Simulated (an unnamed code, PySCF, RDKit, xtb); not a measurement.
# Solving C2H4BLi+, step by step, part 2 of 2

Given the formula C2H4BLi+ (charge +1, odd number of electrons) and nothing else, which arrangement of the atoms is the most stable in the gas at 400 K, and what are its properties?

xtb, the unnamed code and PySCF; isolated molecules. The steps go on from the part before.

## (11) c393a at MP2/def2-TZVPP

input.yaml reads:

```yaml
crystal:
  periodic: [false, false, false]
  atoms:
    - {symbol: C, position_ang: [0.591898, 1.777551, -1.234361]}
    - {symbol: C, position_ang: [-0.971082, -0.628016, -1.351822]}
    - {symbol: B, position_ang: [-0.164679, 0.580258, -1.309785]}
    - {symbol: Li, position_ang: [-0.484902, 2.994429, 0.146883]}
    - {symbol: H, position_ang: [1.520207, 1.766970, -0.658167]}
    - {symbol: H, position_ang: [0.602359, 2.472501, -2.076005]}
    - {symbol: H, position_ang: [-0.565937, -1.598809, -1.078384]}
    - {symbol: H, position_ang: [-2.004467, -0.635502, -1.687341]}
basis:
  gaussian:
    orbitals: def2-TZVPP
total_charge: 1
magnetization:
  spin_polarized: true
  initial_magnetization: 1
correlation:
  method: mp2
  frozen_orbitals: {B: 1, Li: 0, C: 1, H: 0}
```

Launch:

```
$ dft run input.yaml --threads 2 --pin off --max-ram 4350MiB --events-out events.jsonl --progress --plain --runs-dir runs
```

The program printed (excerpt; [...] marks lines left out):

```text
Warning: RAYON_NUM_THREADS=2 ignored (pool sized by the plan → 2); use --threads N
Functional definition: HF
  name "HF"
[...]
1023 factors; integrals over basis functions are off by at most 9.7e-4 eV
[...]
mean field -2992.93273687 eV, -109.9882493973 hartree, gradient 3.4e-6 eV, S^2 0.794629; 0 other end points of the search recorded, 0 dependent functions left out
3 core orbitals not correlated: weight in the atoms' cores, before any rotation towards them, 1.000 or more for the frozen orbitals, at most 0.000 for the correlated occupied ones
reference -2992.93273687 eV, -109.9882493973 hartree; 9, 8 occupied and 156, 157 virtual orbitals, 1023 factors
second order -11.48405767 eV of doubles, -0.00000000 eV of singles
Total energy: -3004.41679454 eV, -110.4102807324 hartree
```

Wall time 2.9 s (2 threads of Arm Neoverse V1, shared host).

## (12) c021a at CCSD(T)/def2-SVP

input.yaml reads:

```yaml
crystal:
  periodic: [false, false, false]
  atoms:
    - {symbol: C, position_ang: [-1.338825, 1.188226, 0.984873]}
    - {symbol: C, position_ang: [0.297537, 1.201785, -1.418203]}
    - {symbol: B, position_ang: [-0.565109, 1.121441, -0.190700]}
    - {symbol: Li, position_ang: [-1.497946, 2.909985, 2.125932]}
    - {symbol: H, position_ang: [-1.936771, 0.414466, 1.458881]}
    - {symbol: H, position_ang: [0.709398, 2.204302, -1.572676]}
    - {symbol: H, position_ang: [-0.279344, 0.927675, -2.310279]}
    - {symbol: H, position_ang: [1.134639, 0.496168, -1.344763]}
basis:
  gaussian:
    orbitals: def2-SVP
total_charge: 1
magnetization:
  spin_polarized: true
  initial_magnetization: 1
correlation:
  method: ccsd_t
  frozen_orbitals: {B: 1, Li: 0, C: 1, H: 0}
scf:
  omitted_lower_state_checks: [cluster_reference]
```

Launch:

```
$ dft run input.yaml --threads 2 --pin off --max-ram 4350MiB --events-out events.jsonl --progress --plain --runs-dir runs
```

The program printed (excerpt; [...] marks lines left out):

```text
Warning: RAYON_NUM_THREADS=2 ignored (pool sized by the plan → 2); use --threads N
[... 2 set-up lines as earlier in the session ...]
[...]
775 factors; integrals over basis functions are off by at most 1.4e-3 eV
[...]
mean field -2989.64297486 eV, -109.8673528733 hartree, gradient 9.3e-6 eV, S^2 0.755491; 3 other end points of the search recorded, 0 dependent functions left out
3 core orbitals not correlated: weight in the atoms' cores, before any rotation towards them, 1.000 or more for the frozen orbitals, at most 0.000 for the correlated occupied ones
reference -2989.64297486 eV, -109.8673528733 hartree; 9, 8 occupied and 59, 60 virtual orbitals, 775 factors
second order -8.72556274 eV of doubles, -0.00000000 eV of singles
cycle   1  -9.45354133 eV  change   -7.3e-1 eV  update   7.3e-2
[...]
cycle  10  -9.77381713 eV  change   -6.5e-7 eV  update   1.9e-5
perturbative correction -0.31590874 eV, -0.0116094321 hartree
Total energy: -2999.73270073 eV, -110.2381434601 hartree
Checks for a lower state left out: cluster_reference
```

It took 4.8 s on 2 threads of Arm Neoverse V1, shared host.

## (13) Free energies and the winner

Energies in kcal/mol from c393a; G adds the thermal terms to the CCSD(T)/def2-SVP + MP2/def2-TZVPP - MP2/def2-SVP energy.

| label | SMILES | spin | B3LYP-D3(BJ)/6-311G** | HF/def2-SVP | MP2/def2-SVP | CCSD(T)/def2-SVP + MP2/def2-TZVPP - MP2/def2-SVP | G | share at equilibrium | T1 |
| --- | --- | --- | --- | --- | --- | --- | --- | --- | --- |
| c393a | [Li][CH2][B+][CH2] | doublet | 0.0 | 0.0 | 0.0 | 0.0 | 0.0 | 99.8 % | 0.021 |
| c021a | [Li][CH][B+]C | doublet | 3.3 | 0.3 | 1.1 | 2.6 | 4.9 | 0.2 % | 0.015 |
| c637 | [CH2][C]1[Li][H][BH]1 ‡ | doublet | 10.6 | 9.7 | 12.3 | 8.8 | 9.2 | < 0.1 % | 0.027 |

‡ marks the bonded skeleton alone, with all bonds drawn single: no Lewis structure was assigned that passes a check against the bond lengths.

Lowest found: c393a, `[Li][CH2][B+][CH2]`, a doublet of point group C1. Bond lengths: C1–B3 1.418 Å, C2–B3 1.453 Å, C1–Li4 2.133 Å, C1–H5 1.093 Å, C1–H6 1.092 Å, C2–H7 1.087 Å, C2–H8 1.087 Å. Angles: C1–B3–C2 178.0°, B3–C1–Li4 104.3°, B3–C1–H5 118.2°, B3–C1–H6 120.1°, Li4–C1–H5 95.3°, Li4–C1–H6 98.1°, B3–C2–H7 121.9°, B3–C2–H8 122.8°, H5–C1–H6 113.9°, H7–C2–H8 115.2°.

```xyz
8

C     0.5919    1.7776   -1.2344
C    -0.9711   -0.6280   -1.3518
B    -0.1647    0.5803   -1.3098
Li   -0.4849    2.9944    0.1469
H     1.5202    1.7670   -0.6582
H     0.6024    2.4725   -2.0760
H    -0.5659   -1.5988   -1.0784
H    -2.0045   -0.6355   -1.6873
```

## (14) Density, orbitals and dipole (PBE0/def2-TZVPD)

input.yaml reads:

```yaml
crystal:
  periodic: [false, false, false]
  atoms:
    - {symbol: C, position_ang: [0.591898, 1.777551, -1.234361]}
    - {symbol: C, position_ang: [-0.971082, -0.628016, -1.351822]}
    - {symbol: B, position_ang: [-0.164679, 0.580258, -1.309785]}
    - {symbol: Li, position_ang: [-0.484902, 2.994429, 0.146883]}
    - {symbol: H, position_ang: [1.520207, 1.766970, -0.658167]}
    - {symbol: H, position_ang: [0.602359, 2.472501, -2.076005]}
    - {symbol: H, position_ang: [-0.565937, -1.598809, -1.078384]}
    - {symbol: H, position_ang: [-2.004467, -0.635502, -1.687341]}
basis:
  gaussian:
    orbitals: def2-TZVPD
total_charge: 1
magnetization:
  spin_polarized: true
  initial_magnetization: 1
hamiltonian:
  xc: pbe0
output:
  forces: true
  orbitals: {seedname: orbitals}
```

Launch:

```
$ dft run input.yaml --threads 2 --pin off --max-ram 4350MiB --events-out events.jsonl --progress --plain --runs-dir runs
```

The program printed (excerpt; [...] marks lines left out):

```text
Warning: RAYON_NUM_THREADS=2 ignored (pool sized by the plan → 2); use --threads N
Functional definition: PBE0
  name "PBE0"
[...]
882 factors; their error is unknown
[...]
mean field -3009.01936412 eV, -110.5794220448 hartree, gradient 2.8e-5 eV, S^2 0.763737; 0 other end points of the search recorded, 0 dependent functions left out
[...]
reference -3009.01940243 eV, -110.5794234526 hartree; 12, 11 occupied and 152, 153 virtual orbitals, 882 factors
[...]
Atom 3 at    -0.484902     2.994429     0.146883 Å, force     0.014491    -0.042751    -0.034088 eV/Å
Atom 4 at     1.520207     1.766970    -0.658167 Å, force    -0.009473    -0.006200     0.008987 eV/Å
Atom 5 at     0.602359     2.472501    -2.076005 Å, force    -0.019558    -0.000679     0.008421 eV/Å
Atom 6 at    -0.565937    -1.598809    -1.078384 Å, force     0.002460     0.003620     0.004073 eV/Å
Atom 7 at    -2.004467    -0.635502    -1.687341 Å, force     0.002123     0.005091    -0.001021 eV/Å
Dipole moment:    -0.376710     1.181314     0.875106 e Å
```

It took 5.4 s on 2 threads of Arm Neoverse V1, shared host.

## (15) Frequencies after a tight-binding relaxation (GFN2-xTB)

start.xyz reads:

```xyz
8
c393a
C      0.591898     1.777551    -1.234361
C     -0.971082    -0.628016    -1.351822
B     -0.164679     0.580258    -1.309785
Li    -0.484902     2.994429     0.146883
H      1.520207     1.766970    -0.658167
H      0.602359     2.472501    -2.076005
H     -0.565937    -1.598809    -1.078384
H     -2.004467    -0.635502    -1.687341
```

Launch:

```
$ xtb start.xyz --gfn 2 --ohess tight --chrg 1 --uhf 1
```

The program printed (excerpt; [...] marks lines left out):

```text
[...]
         ::                     SUMMARY                     ::
         :::::::::::::::::::::::::::::::::::::::::::::::::::::
         :: total energy              -7.310646242065 Eh    ::
         :: gradient norm              0.000169139672 Eh/a0 ::
         :: HOMO-LUMO gap              2.556935321362 eV    ::
         ::.................................................::
         :: SCC energy                -7.448791344225 Eh    ::
         :: -> isotropic ES            0.127038362385 Eh    ::
         :: -> anisotropic ES         -0.008910215678 Eh    ::
         :: -> anisotropic XC          0.003799333984 Eh    ::
         :: -> dispersion             -0.002468942730 Eh    ::
         :: repulsion energy           0.138145102160 Eh    ::
         :: add. restraining           0.000000000000 Eh    ::
         :: total charge               1.000000000000 e     ::
         :::::::::::::::::::::::::::::::::::::::::::::::::::::
[...]
          | TOTAL ENERGY               -7.310646242064 Eh   |
          | TOTAL ENTHALPY             -7.254022528498 Eh   |
          | TOTAL FREE ENERGY          -7.289119819601 Eh   |
          | GRADIENT NORM               0.000169209035 Eh/α |
[...]
```

## (16) Electronic excitations (TD-PBE0/def2-SVPD)

Edit start.xyz of step 15 so:

```diff
@@ -1,3 +1,3 @@
 8
-c393a
+C2H4BLi
 C      0.591898     1.777551    -1.234361
```

input.py reads:

```python
from pyscf import gto, dft, tdscf

mol = gto.Mole()
mol.atom = 'start.xyz'
mol.charge = 1
mol.max_memory = 3100
mol.basis = 'def2-svpd'
mol.verbose = 3
mol.spin = 1
mol.build()

ks = dft.UKS(mol, xc='pbe0')
ks = ks.density_fit(auxbasis='def2-universal-jkfit')
ks.grids.level = 2
ks.max_cycle = 100
ks.kernel()
if not ks.converged:
    ks = ks.newton().run(ks.mo_coeff, ks.mo_occ)

e_tot = ks.e_tot
print('E(%s) = %.9f' % ('PBE0', e_tot))

td = tdscf.TDA(ks)
td.nstates = 5
td.kernel()
td.analyze()
roots = td.e * 27.211386
osc = td.oscillator_strength()
print('state   eV      nm      f')
for i, (w, f) in enumerate(zip(roots, osc), 1):
    print('%3d %9.4f %8.1f %9.5f' % (i, w, 1239.842 / w, f))
```

Launch:

```
$ OMP_NUM_THREADS=2 python input.py
```

The program printed:

```text
WARN: HOMO -0.249550666768004 >= LUMO -0.249550666768003

converged SCF energy = -110.46663817423  <S^2> = 0.76336247  2S+1 = 2.0133181
E(PBE0) = -110.466638174
Excitation energies (eV)
[2.88491721 4.06075372 4.64682245 5.35676671 5.5542858 ]

** Excitation energies and oscillator strengths **
state   eV      nm      f
  1    2.8849    429.8   0.05468
  2    4.0608    305.3   0.00020
  3    4.6468    266.8   0.00695
  4    5.3568    231.5   0.00628
  5    5.5543    223.2   0.00105
```

The roots found:

| excited state | energy (eV) | strength |
| --- | --- | --- |
| 1 | 2.885 | 0.0547 |
| 2 | 4.061 | 0.0002 |
| 3 | 4.647 | 0.0069 |
| 4 | 5.357 | 0.0063 |
| 5 | 5.554 | 0.0010 |

## (17) One electron fewer at the same geometry (PBE0/def2-TZVPD)

input.yaml reads:

```yaml
basis:
  gaussian:
    orbitals: def2-TZVPD
crystal:
  periodic: [false, false, false]
  atoms:
    - symbol: C
      position_ang: [0.591898, 1.777551, -1.234361]
    - symbol: C
      position_ang: [-0.971082, -0.628016, -1.351822]
    - symbol: B
      position_ang: [-0.164679, 0.580258, -1.309785]
    - symbol: Li
      position_ang: [-0.484902, 2.994429, 0.146883]
    - symbol: H
      position_ang: [1.520207, 1.766970, -0.658167]
    - symbol: H
      position_ang: [0.602359, 2.472501, -2.076005]
    - symbol: H
      position_ang: [-0.565937, -1.598809, -1.078384]
    - symbol: H
      position_ang: [-2.004467, -0.635502, -1.687341]
total_charge: 2
hamiltonian:
  xc: pbe0
```

Launch:

```
$ dft run input.yaml --threads 2 --pin off --max-ram 4350MiB --events-out events.jsonl --progress --plain --runs-dir runs
```

The program printed (excerpt; [...] marks lines left out):

```text
Warning: RAYON_NUM_THREADS=2 ignored (pool sized by the plan → 2); use --threads N
[... 2 set-up lines as earlier in the session ...]
[...]
882 factors; their error is unknown
[...]
mean field -2995.08055963 eV, -110.0671804279 hartree, gradient 4.0e-5 eV, S^2 0.000000; 0 other end points of the search recorded, 0 dependent functions left out
reference -2995.08058852 eV, -110.0671814896 hartree; 11, 11 occupied and 153, 153 virtual orbitals, 882 factors
Total energy: -2995.08058852 eV, -110.0671814896 hartree
```

It took 3.3 s on 2 threads of Arm Neoverse V1, shared host.

Difference from the parent: 13.94 eV. Only this spin of the product was run; a higher spin can lie lower.

## (18) One electron more at the same geometry (PBE0/def2-TZVPD)

Edit input.yaml of step 17 so:

```diff
@@ -1,4 +1,3 @@
 basis:
-  gaussian:
-    orbitals: def2-TZVPD
+  gaussian: {orbitals: def2-TZVPD}
 crystal:
@@ -22,4 +21,3 @@
       position_ang: [-2.004467, -0.635502, -1.687341]
-total_charge: 2
-hamiltonian:
-  xc: pbe0
+hamiltonian: {xc: {name: PBE0}}
+scf: {lower_state_search: "off"}
```

Launch:

```
$ dft run input.yaml --threads 2 --pin off --max-ram 4350MiB --events-out events.jsonl --progress --plain --runs-dir runs
```

The program printed (excerpt; [...] marks lines left out):

```text
Warning: RAYON_NUM_THREADS=2 ignored (pool sized by the plan → 2); use --threads N
[... 2 set-up lines as earlier in the session ...]
[...]
882 factors; their error is unknown
[...]
mean field -3015.00752917 eV, -110.7994830515 hartree, gradient 3.8e-6 eV, S^2 0.000000; 0 other end points of the search recorded, 0 dependent functions left out
reference -3015.00758247 eV, -110.7994850103 hartree; 12, 12 occupied and 152, 152 virtual orbitals, 882 factors
Total energy: -3015.00758247 eV, -110.7994850103 hartree
Checks for a lower state left out: stability, starts, cluster_reference, orbital_swaps, neighbouring_geometries, increment
```

Wall time 2.1 s (2 threads of Arm Neoverse V1, shared host).

Parent less the species with the added electron: 5.99 eV.

## (19) The quartet at the same geometry (PBE0/def2-TZVPD)

input.yaml reads:

```yaml
crystal:
  periodic: [false, false, false]
  atoms:
    - {symbol: C, position_ang: [0.591898, 1.777551, -1.234361]}
    - {symbol: C, position_ang: [-0.971082, -0.628016, -1.351822]}
    - {symbol: B, position_ang: [-0.164679, 0.580258, -1.309785]}
    - {symbol: Li, position_ang: [-0.484902, 2.994429, 0.146883]}
    - {symbol: H, position_ang: [1.520207, 1.766970, -0.658167]}
    - {symbol: H, position_ang: [0.602359, 2.472501, -2.076005]}
    - {symbol: H, position_ang: [-0.565937, -1.598809, -1.078384]}
    - {symbol: H, position_ang: [-2.004467, -0.635502, -1.687341]}
basis:
  gaussian: {orbitals: def2-TZVPD}
total_charge: 1
magnetization: {spin_polarized: true, initial_magnetization: 3}
hamiltonian: {xc: pbe0}
```

Launch:

```
$ dft run input.yaml --threads 2 --pin off --max-ram 4350MiB --events-out events.jsonl --progress --plain --runs-dir runs
```

The program printed (excerpt; [...] marks lines left out):

```text
Warning: RAYON_NUM_THREADS=2 ignored (pool sized by the plan → 2); use --threads N
[... 2 set-up lines as earlier in the session ...]
[...]
882 factors; their error is unknown
[...]
mean field -3004.82050970 eV, -110.4251169911 hartree, gradient 7.6e-6 eV, S^2 3.757336; 2 other end points of the search recorded, 0 dependent functions left out
reference -3004.82055112 eV, -110.4251185132 hartree; 13, 10 occupied and 151, 154 virtual orbitals, 882 factors
Total energy: -3004.82055112 eV, -110.4251185132 hartree
```

It took 5.1 s on 2 threads of Arm Neoverse V1, shared host.

It lies 4.20 eV above the doublet.

## (20) Stability of the SCF solution (PBE0/def2-SVP)

run.py reads:

```python
from pyscf import gto, dft

molecule = gto.M(
    atom=[
    ('C', (0.591898, 1.777551, -1.234361)),
    ('C', (-0.971082, -0.628016, -1.351822)),
    ('B', (-0.164679, 0.580258, -1.309785)),
    ('Li', (-0.484902, 2.994429, 0.146883)),
    ('H', (1.520207, 1.766970, -0.658167)),
    ('H', (0.602359, 2.472501, -2.076005)),
    ('H', (-0.565937, -1.598809, -1.078384)),
    ('H', (-2.004467, -0.635502, -1.687341)),
],
    verbose=3,
    charge=1,
    basis='def2-svp',
    spin=1,
    max_memory=3100,
)

mf = dft.UKS(molecule)
mf.xc = 'pbe0'
mf = mf.density_fit(auxbasis='def2-universal-jkfit')
mf.grids.level = 3
mf.max_cycle = 100
mf.kernel()
if not mf.converged:
    mf = mf.newton().run(mf.mo_coeff, mf.mo_occ)

e_final = mf.e_tot
print('E = %.10f Eh' % e_final)
mo_i, mo_e, stable_i, stable_e = mf.stability(internal=True, external=True, return_status=True)
print('stable: internal', stable_i, 'external', stable_e)
```

Launch:

```
$ OMP_NUM_THREADS=2 python run.py
```

The program printed:

```text
WARN: HOMO -0.249527733792167 >= LUMO -0.249527733792167

converged SCF energy = -110.461744383877  <S^2> = 0.76286566  2S+1 = 2.0128245
E = -110.4617443839 Eh
<class 'pyscf.df.df_jk.DFUKS'> wavefunction is stable in the internal stability analysis
<class 'pyscf.df.df_jk.DFUKS'> wavefunction is stable in the real -> complex stability analysis
<class 'pyscf.df.df_jk.DFUKS'> wavefunction has an UHF/UKS -> GHF/GKS instability
stable: internal True external False
```

The stability test raises a flag; for an open shell a flag towards a general spinor solution can be the free rotation of the spin.

## (21) What came out

What follows sums up all 2 parts.

```
                                                        quantity                                                                                value
                                          lowest structure found                                                      [Li][CH2][B+][CH2], doublet, C1
                                                   next finalist                                     [Li][CH][B+]C, doublet, 4.9 kcal/mol higher in G
                       share at equilibrium, among the finalists                                                                               99.8 %
                                                          funnel  43 starts, 16 minima at GFN2-xTB, 14 screening runs, 3 rescued, 6 relaxed, 3 ranked
harmonic wavenumbers, lowest and highest (B3LYP-D3(BJ)/6-311G**)                                                                     99 and 3208 cm⁻¹
                             rotational constants, same geometry                                                           0.772, 0.1723, 0.1482 cm⁻¹
            HOMO energy (highest over α and β) (PBE0/def2-TZVPD)                                                                            -11.61 eV
             LUMO energy (lowest over α and β) (PBE0/def2-TZVPD)                                                                             -7.93 eV
                           lowest excitation (TD-PBE0/def2-SVPD)                                                                  2.88 eV (f = 0.055)
    vertical ionisation energy (to the singlet ion of charge +2)                                                                             13.94 eV
                  vertical recombination energy (electron added)                                                                              5.99 eV
                                   vertical quartet less doublet                                                                             +4.20 eV
```

In words: The search ends on `[Li][CH2][B+][CH2]`. The margin of 4.9 kcal/mol over the next finalist is beyond the usual error of the last level; it says nothing of structures that weren't ranked. B3LYP-D3(BJ)/6-311G**, HF/def2-SVP and MP2/def2-SVP already put its bonding pattern lowest among the structures in one piece. One minimum inside the window was never screened. The stability test raises a flag; for an open shell a flag towards a general spinor solution can be the free rotation of the spin. The search is not exhaustive (a finite list of starts, one conformer a finalist), so a lower isomer can't be ruled out. Patterns outside the rules of the enumeration were met only by chance.
